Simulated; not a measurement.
# ThSb: a line through a two-coordinate scan, part 2 of 2

One line of a two-coordinate grid on ThSb (Fm-3m, No. 225; 4 atoms in the cell): amplitude of mode 5 (87 cm⁻¹) is varied, at amplitude of mode 4 (87 cm⁻¹) = −0.215 Å.

DFT PBEsol, scalar-relativistic, plane waves, PAW. Earlier steps stand in the parts before.

## Step 6: Point (−0.215 Å, 0.000 Å)

File input.yaml:

```yaml
crystal:
  lattice:
    - [0.0, -3.1471025841, -3.1471025841]
    - [-3.1471025841, 0.0, -3.1471025841]
    - [3.1471025841, 3.1471025841, -6.2942051682]
  atoms:
    - { symbol: Th, position: [0.7087692388, 0.8031516882, 0.75] }
    - { symbol: Th, position: [0.2912307612, 0.1968483118, 0.25] }
    - { symbol: Sb, position: [0.5, 0.5, 0.5] }
    - { symbol: Sb, position: [0.0, 0.0, 0.0] }
basis:
  ecutwfc: 420
kpoints:
  mp_grid: { grid: [12, 12, 12] }
hamiltonian:
  xc: pbesol
scf:
  occupations: { method: gaussian, width: 0.15 }
output:
  forces: true
  stress: true
  eigenvalues: true
```

Started as:

```
$ dft run input.yaml --threads 4 --pin off --max-ram 10240MiB --backend cpu --events-out ev --progress --plain --runs-dir out
```

What it wrote, cut to the lines that bear on the results:

```text
Warning: RAYON_NUM_THREADS=4 ignored (pool sized by the plan → 4); use --threads N
[...]
Pseudopotentials: kind: paw
Pseudopotential: Th, paw, valence charge 12, recommended cutoff 420 eV (normal), Th.paw
Pseudopotential: Sb, paw, valence charge 15, recommended cutoff 420 eV (normal), Sb.paw
Functional definition: PBEsol
[...]
Crystal: 4 atoms, lattice volume = 124.679 Å³
Basis set: ecut = 420 eV, 2437 PW (Γ), exchange–correlation on 60×60×108 points (8 copies of the dense FFT grid, shifted against one another)
Bands: 33, of which v1, the nominal top of the filled ones, is band 27 counted from 1 (26 counted from 0)
Symmetry: 2 space group operations
Space group: P-1 (ITA 2), of the structure as read, at distance tolerance 5.0e-5 Å
k-points: 868 of 1728
[...]
SCF iter   1: F=—  HF=-38931.739058 eV  |F-HF|=—  |Δ(HF+E_count)|=         —  Δρ=2.24e-3  dr2=3.66e-3  ethr=1.77e-3  ⟨swp⟩=5.5  Hψ=117854  notcnv=0
[...]
SCF iter   7: F=-38931.736010 eV  HF=-38931.736010 eV  |F-HF|=4.20e-8  |Δ(HF+E_count)|=   1.77e-7  Δρ=7.39e-6  dr2=4.86e-8  ethr=1.85e-10  ⟨swp⟩=11.8  Hψ=142967  notcnv=0
[...]
SCF converged after 7 iterations
Free energy (F): -38931.736010 eV
[...]
E sigma→0 (E₀):  -38931.719350 eV
Entropy (-TS):   -0.033320 eV (-8.330 meV/atom)
Fermi energy:    12.989510 eV
[...]
--- Forces (eV/Å), atoms counted from 1 ---
  atom   1  Th     1.15523954    -0.84696203     0.22521114
  atom   2  Th    -1.15523954     0.84696203    -0.22521114
  atom   3  Sb     0.00000000     0.00000000     0.00000000
  atom   4  Sb     0.00000000     0.00000000     0.00000000
[...]
--- Stress (GPa, compression-positive) ---
        2.881473       0.775399      -0.382858
        0.775399       1.590907      -0.129280
       -0.382858      -0.129280      -0.135315
  P = ⅓ Tr σ = 1.4457 GPa (14.457 kbar)
--- Band table (eV; the first three rows and the last of 868) ---
[...]
```

Wall time 61 s (4 threads of Arm Neoverse V1, shared host); peak memory 2.3 GiB.

On the map this point reads 0.31 eV.

## Step 7: Changing settings: occupations.method tetrahedron_uncorrected, width left out

input.yaml: that of step 6 with these lines changed.

```diff
@@ -17,6 +17,6 @@
 scf:
-  occupations: { method: gaussian, width: 0.15 }
+  occupations: { method: tetrahedron_uncorrected }
 output:
   forces: true
+  eigenvalues: true
   stress: true
-  eigenvalues: true
```

Started as:

```
$ dft run input.yaml --threads 4 --pin off --max-ram 10240MiB --backend cpu --events-out ev --progress --plain --runs-dir out
```

What it wrote, cut to the lines that bear on the results:

```text
Warning: RAYON_NUM_THREADS=4 ignored (pool sized by the plan → 4); use --threads N
[...]
Pseudopotentials: kind: paw
Pseudopotential: Th, paw, valence charge 12, recommended cutoff 420 eV (normal), Th.paw
Pseudopotential: Sb, paw, valence charge 15, recommended cutoff 420 eV (normal), Sb.paw
Functional definition: PBEsol
[...]
Crystal: 4 atoms, lattice volume = 124.679 Å³
Basis set: ecut = 420 eV, 2437 PW (Γ), exchange–correlation on 60×60×108 points (8 copies of the dense FFT grid, shifted against one another)
Bands: 33, of which v1, the nominal top of the filled ones, is band 27 counted from 1 (26 counted from 0)
Symmetry: 2 space group operations
Space group: P-1 (ITA 2), of the structure as read, at distance tolerance 5.0e-5 Å
k-points: 868 of 1728
[...]
SCF iter   1: F=—  HF=-38931.697082 eV  |F-HF|=—  |Δ(HF+E_count)|=         —  Δρ=2.30e-3  dr2=3.98e-3  ethr=1.77e-3  ⟨swp⟩=7.2  Hψ=128004  notcnv=0  defer=8
[...]
SCF iter   7: F=-38931.694003 eV  HF=-38931.694003 eV  |F-HF|=2.06e-8  |Δ(HF+E_count)|=   1.06e-7  Δρ=5.16e-6  dr2=2.48e-8  ethr=1.85e-10  ⟨swp⟩=8.9  Hψ=121862  notcnv=0
[...]
SCF converged after 7 iterations
Free energy (F): -38931.694003 eV
[...]
E sigma→0 (E₀):  -38931.694003 eV
Entropy (-TS):   -0.000012 eV (-0.003 meV/atom)
Fermi energy:    13.008558 eV
[...]
--- Forces (eV/Å), atoms counted from 1 ---
  atom   1  Th     1.13364916    -0.83621305     0.22288794
  atom   2  Th    -1.13364916     0.83621305    -0.22288794
  atom   3  Sb     0.00000000     0.00000000     0.00000000
  atom   4  Sb     0.00000000     0.00000000     0.00000000
[...]
--- Stress (GPa, compression-positive) ---
        2.914910       0.799772      -0.395536
        0.799772       1.605681      -0.146226
       -0.395536      -0.146226      -0.134949
  P = ⅓ Tr σ = 1.4619 GPa (14.619 kbar)
--- Band table (eV; the first three rows and the last of 868) ---
[...]
```

Run time: 66 s. Hardware: 4 threads of Arm Neoverse V1, shared host; peak memory 2.3 GiB.

| run | ending | energy change | pressure (GPa) | gap (eV) | force (eV/Å) | cycles | time |
| --- | --- | --- | --- | --- | --- | --- | --- |
| step 6 | converged | 0 | 1.4 | 0.00 | 1.45 | 7 | 61 s |
| variant | converged | +6.3 meV/atom (σ→0) | 1.5 | 0.00 | 1.43 | 7 | 66 s |

Changing the smearing moves the energy by +6.3 meV/atom (σ→0 values), and the largest force goes from 1.45 to 1.43 eV/Å.

## Step 8: Grid point (−0.215 Å, 0.107 Å)

input.yaml: that of step 6 with these lines changed.

```diff
@@ -6,4 +6,4 @@
   atoms:
-    - { symbol: Th, position: [0.7087692388, 0.8031516882, 0.75] }
-    - { symbol: Th, position: [0.2912307612, 0.1968483118, 0.25] }
+    - { symbol: Th, position: [0.6899843929, 0.7946906678, 0.75] }
+    - { symbol: Th, position: [0.3100156071, 0.2053093322, 0.25] }
     - { symbol: Sb, position: [0.5, 0.5, 0.5] }
```

Started as:

```
$ dft run input.yaml --threads 4 --pin off --max-ram 10240MiB --backend cpu --events-out ev --progress --plain --runs-dir out
```

What it wrote, cut to the lines that bear on the results:

```text
Warning: RAYON_NUM_THREADS=4 ignored (pool sized by the plan → 4); use --threads N
[...]
Pseudopotentials: kind: paw
Pseudopotential: Th, paw, valence charge 12, recommended cutoff 420 eV (normal), Th.paw
Pseudopotential: Sb, paw, valence charge 15, recommended cutoff 420 eV (normal), Sb.paw
Functional definition: PBEsol
[...]
Crystal: 4 atoms, lattice volume = 124.679 Å³
Basis set: ecut = 420 eV, 2437 PW (Γ), exchange–correlation on 60×60×108 points (8 copies of the dense FFT grid, shifted against one another)
Bands: 33, of which v1, the nominal top of the filled ones, is band 27 counted from 1 (26 counted from 0)
Symmetry: 2 space group operations
Space group: P-1 (ITA 2), of the structure as read, at distance tolerance 5.0e-5 Å
k-points: 868 of 1728
[...]
SCF iter   1: F=—  HF=-38931.660581 eV  |F-HF|=—  |Δ(HF+E_count)|=         —  Δρ=2.34e-3  dr2=4.11e-3  ethr=1.77e-3  ⟨swp⟩=5.6  Hψ=118821  notcnv=0
[...]
SCF iter   7: F=-38931.657753 eV  HF=-38931.657753 eV  |F-HF|=3.84e-8  |Δ(HF+E_count)|=   1.79e-7  Δρ=6.96e-6  dr2=4.55e-8  ethr=1.85e-10  ⟨swp⟩=11.9  Hψ=144010  notcnv=0
[...]
SCF converged after 7 iterations
Free energy (F): -38931.657753 eV
[...]
E sigma→0 (E₀):  -38931.641229 eV
Entropy (-TS):   -0.033049 eV (-8.262 meV/atom)
Fermi energy:    12.985409 eV
[...]
--- Forces (eV/Å), atoms counted from 1 ---
  atom   1  Th     0.91327010    -1.32828212    -0.28491641
  atom   2  Th    -0.91327010     1.32828212     0.28491641
  atom   3  Sb     0.00000000     0.00000000     0.00000000
  atom   4  Sb     0.00000000     0.00000000     0.00000000
[...]
--- Stress (GPa, compression-positive) ---
        1.835169       0.963459      -0.140804
        0.963459       3.686635      -0.505057
       -0.140804      -0.505057      -0.112348
  P = ⅓ Tr σ = 1.8032 GPa (18.032 kbar)
--- Band table (eV; the first three rows and the last of 868) ---
[...]
```

Run time: 63 s. Hardware: 4 threads of Arm Neoverse V1, shared host; peak memory 2.3 GiB.

On the map this point reads 0.38 eV.

## Step 9: Point (−0.215 Å, 0.215 Å)

input.yaml: that of step 8 with these lines changed.

```diff
@@ -6,4 +6,4 @@
   atoms:
-    - { symbol: Th, position: [0.6899843929, 0.7946906678, 0.75] }
-    - { symbol: Th, position: [0.3100156071, 0.2053093322, 0.25] }
+    - { symbol: Th, position: [0.6711995469, 0.7862296475, 0.75] }
+    - { symbol: Th, position: [0.3288004531, 0.2137703525, 0.25] }
     - { symbol: Sb, position: [0.5, 0.5, 0.5] }
```

Started as:

```
$ dft run input.yaml --threads 4 --pin off --max-ram 10240MiB --backend cpu --events-out ev --progress --plain --runs-dir out
```

What it wrote, cut to the lines that bear on the results:

```text
Warning: RAYON_NUM_THREADS=4 ignored (pool sized by the plan → 4); use --threads N
[...]
Pseudopotentials: kind: paw
Pseudopotential: Th, paw, valence charge 12, recommended cutoff 420 eV (normal), Th.paw
Pseudopotential: Sb, paw, valence charge 15, recommended cutoff 420 eV (normal), Sb.paw
Functional definition: PBEsol
[...]
Crystal: 4 atoms, lattice volume = 124.679 Å³
Basis set: ecut = 420 eV, 2437 PW (Γ), exchange–correlation on 60×60×108 points (8 copies of the dense FFT grid, shifted against one another)
Bands: 33, of which v1, the nominal top of the filled ones, is band 27 counted from 1 (26 counted from 0)
Symmetry: 2 space group operations
Space group: P-1 (ITA 2), of the structure as read, at distance tolerance 5.0e-5 Å
k-points: 868 of 1728
[...]
SCF iter   1: F=—  HF=-38931.420660 eV  |F-HF|=—  |Δ(HF+E_count)|=         —  Δρ=2.59e-3  dr2=5.46e-3  ethr=1.77e-3  ⟨swp⟩=5.6  Hψ=121922  notcnv=0
[...]
SCF iter   7: F=-38931.418450 eV  HF=-38931.418450 eV  |F-HF|=9.50e-9  |Δ(HF+E_count)|=   4.33e-8  Δρ=2.61e-6  dr2=1.28e-8  ethr=1.85e-10  ⟨swp⟩=11.7  Hψ=140238  notcnv=0
[...]
SCF converged after 7 iterations
Free energy (F): -38931.418450 eV
[...]
E sigma→0 (E₀):  -38931.402538 eV
Entropy (-TS):   -0.031825 eV (-7.956 meV/atom)
Fermi energy:    12.974826 eV
[...]
--- Forces (eV/Å), atoms counted from 1 ---
  atom   1  Th     0.67231663    -1.86205774    -0.81122442
  atom   2  Th    -0.67231663     1.86205774     0.81122442
  atom   3  Sb     0.00000000     0.00000000     0.00000000
  atom   4  Sb     0.00000000     0.00000000     0.00000000
[...]
--- Stress (GPa, compression-positive) ---
        0.812509       1.160810      -0.108984
        1.160810       6.461743      -1.303242
       -0.108984      -1.303242       1.358082
  P = ⅓ Tr σ = 2.8774 GPa (28.774 kbar)
--- Band table (eV; the first three rows and the last of 868) ---
[...]
```

Wall time 62 s (4 threads of Arm Neoverse V1, shared host); peak memory 2.3 GiB.

Energy on the map's scale: 0.62 eV.

## Step 10: Changed: occupations.method fermi_dirac, occupations.width 0.005

input.yaml: that of step 9 with these lines changed.

```diff
@@ -17,6 +17,6 @@
 scf:
-  occupations: { method: gaussian, width: 0.15 }
+  occupations: { method: fermi_dirac, width: 0.005 }
 output:
   forces: true
+  eigenvalues: true
   stress: true
-  eigenvalues: true
```

Started as:

```
$ dft run input.yaml --threads 4 --pin off --max-ram 10240MiB --backend cpu --events-out ev --progress --plain --runs-dir out
```

What it wrote, cut to the lines that bear on the results:

```text
Warning: RAYON_NUM_THREADS=4 ignored (pool sized by the plan → 4); use --threads N
[...]
Pseudopotentials: kind: paw
Pseudopotential: Th, paw, valence charge 12, recommended cutoff 420 eV (normal), Th.paw
Pseudopotential: Sb, paw, valence charge 15, recommended cutoff 420 eV (normal), Sb.paw
Functional definition: PBEsol
[...]
Crystal: 4 atoms, lattice volume = 124.679 Å³
Basis set: ecut = 420 eV, 2437 PW (Γ), exchange–correlation on 60×60×108 points (8 copies of the dense FFT grid, shifted against one another)
Bands: 33, of which v1, the nominal top of the filled ones, is band 27 counted from 1 (26 counted from 0)
Symmetry: 2 space group operations
Space group: P-1 (ITA 2), of the structure as read, at distance tolerance 5.0e-5 Å
k-points: 868 of 1728
[...]
SCF iter   1: F=—  HF=-38931.405720 eV  |F-HF|=—  |Δ(HF+E_count)|=         —  Δρ=2.66e-3  dr2=6.14e-3  ethr=1.77e-3  ⟨swp⟩=7.2  Hψ=132813  notcnv=0  defer=5
[...]
SCF iter   7: F=-38931.403305 eV  HF=-38931.403305 eV  |F-HF|=8.65e-9  |Δ(HF+E_count)|=   4.48e-8  Δρ=2.51e-6  dr2=1.23e-8  ethr=1.85e-10  ⟨swp⟩=12.5  Hψ=125573  notcnv=0
[...]
SCF converged after 7 iterations
Free energy (F): -38931.403305 eV
[...]
E sigma→0 (E₀):  -38931.403199 eV
Entropy (-TS):   -0.000212 eV (-0.053 meV/atom)
Fermi energy:    12.978151 eV
[...]
--- Forces (eV/Å), atoms counted from 1 ---
  atom   1  Th     0.66444733    -1.85924274    -0.80195938
  atom   2  Th    -0.66444733     1.85924274     0.80195938
  atom   3  Sb     0.00000000     0.00000000     0.00000000
  atom   4  Sb     0.00000000     0.00000000     0.00000000
[...]
--- Stress (GPa, compression-positive) ---
        0.792095       1.171531      -0.130342
        1.171532       6.436689      -1.310036
       -0.130342      -1.310036       1.336383
  P = ⅓ Tr σ = 2.8551 GPa (28.551 kbar)
--- Band table (eV; the first three rows and the last of 868) ---
[...]
```

Wall time 63 s (4 threads of Arm Neoverse V1, shared host); peak memory 2.3 GiB.

| run | ending | energy change | pressure (GPa) | gap (eV) | force (eV/Å) | cycles | time |
| --- | --- | --- | --- | --- | --- | --- | --- |
| step 9 | converged | 0 | 2.9 | 0.00 | 2.14 | 7 | 62 s |
| variant | converged | -0.2 meV/atom (σ→0) | 2.9 | 0.00 | 2.13 | 7 | 63 s |

Changing the smearing hardly moves the energy: -0.2 meV/atom.

## Step 11: What came out

This closing draws on all 2 parts.

| amplitude of mode 5 (87 cm⁻¹), largest displacement (Å) | step | energy (eV) | slope (eV per Å) | pressure (GPa) | largest force on an atom (eV/Å) |
| --- | --- | --- | --- | --- | --- |
| −0.215 | 3 | 0.62 | −3.0 | 2.88 | 2.12 |
| −0.107 | 4 | 0.38 | −1.5 | 1.80 | 1.64 |
| 0.000 | 6 | 0.31 | 0.0 | 1.45 | 1.45 |
| 0.107 | 8 | 0.38 | 1.5 | 1.80 | 1.64 |
| 0.215 | 9 | 0.62 | 3.0 | 2.88 | 2.14 |

Energies count from the relaxed high-symmetry cell. Slopes come from the forces (and the stress, where the cell changes), not from differences of energies.

| run | outcome |
| --- | --- |
| step 5, run with symmetry.detect false, mp_grid.grid [8, 8, 8] (against step 4) | -0.2 meV/atom |
| step 7, run with occupations.method tetrahedron_uncorrected, width left out (against step 6) | +6.3 meV/atom; the largest force goes from 1.45 to 1.43 eV/Å |
| step 10, run with occupations.method fermi_dirac, occupations.width 0.005 (against step 9) | -0.2 meV/atom |

What this shows: Along the line the energy is lowest at 0.000 Å, 0.31 eV from the zero. Energies and slopes round the minimum, fitted together, put the minimum at 0.0000 Å, with a curvature of about 13 eV per Å². The highest point computed, at 0.215 Å, lies 0.32 eV above the lowest. This is one cut through a surface in two coordinates; the map's lowest point lies off it. Spin-orbit coupling is left out for Sb, Th.
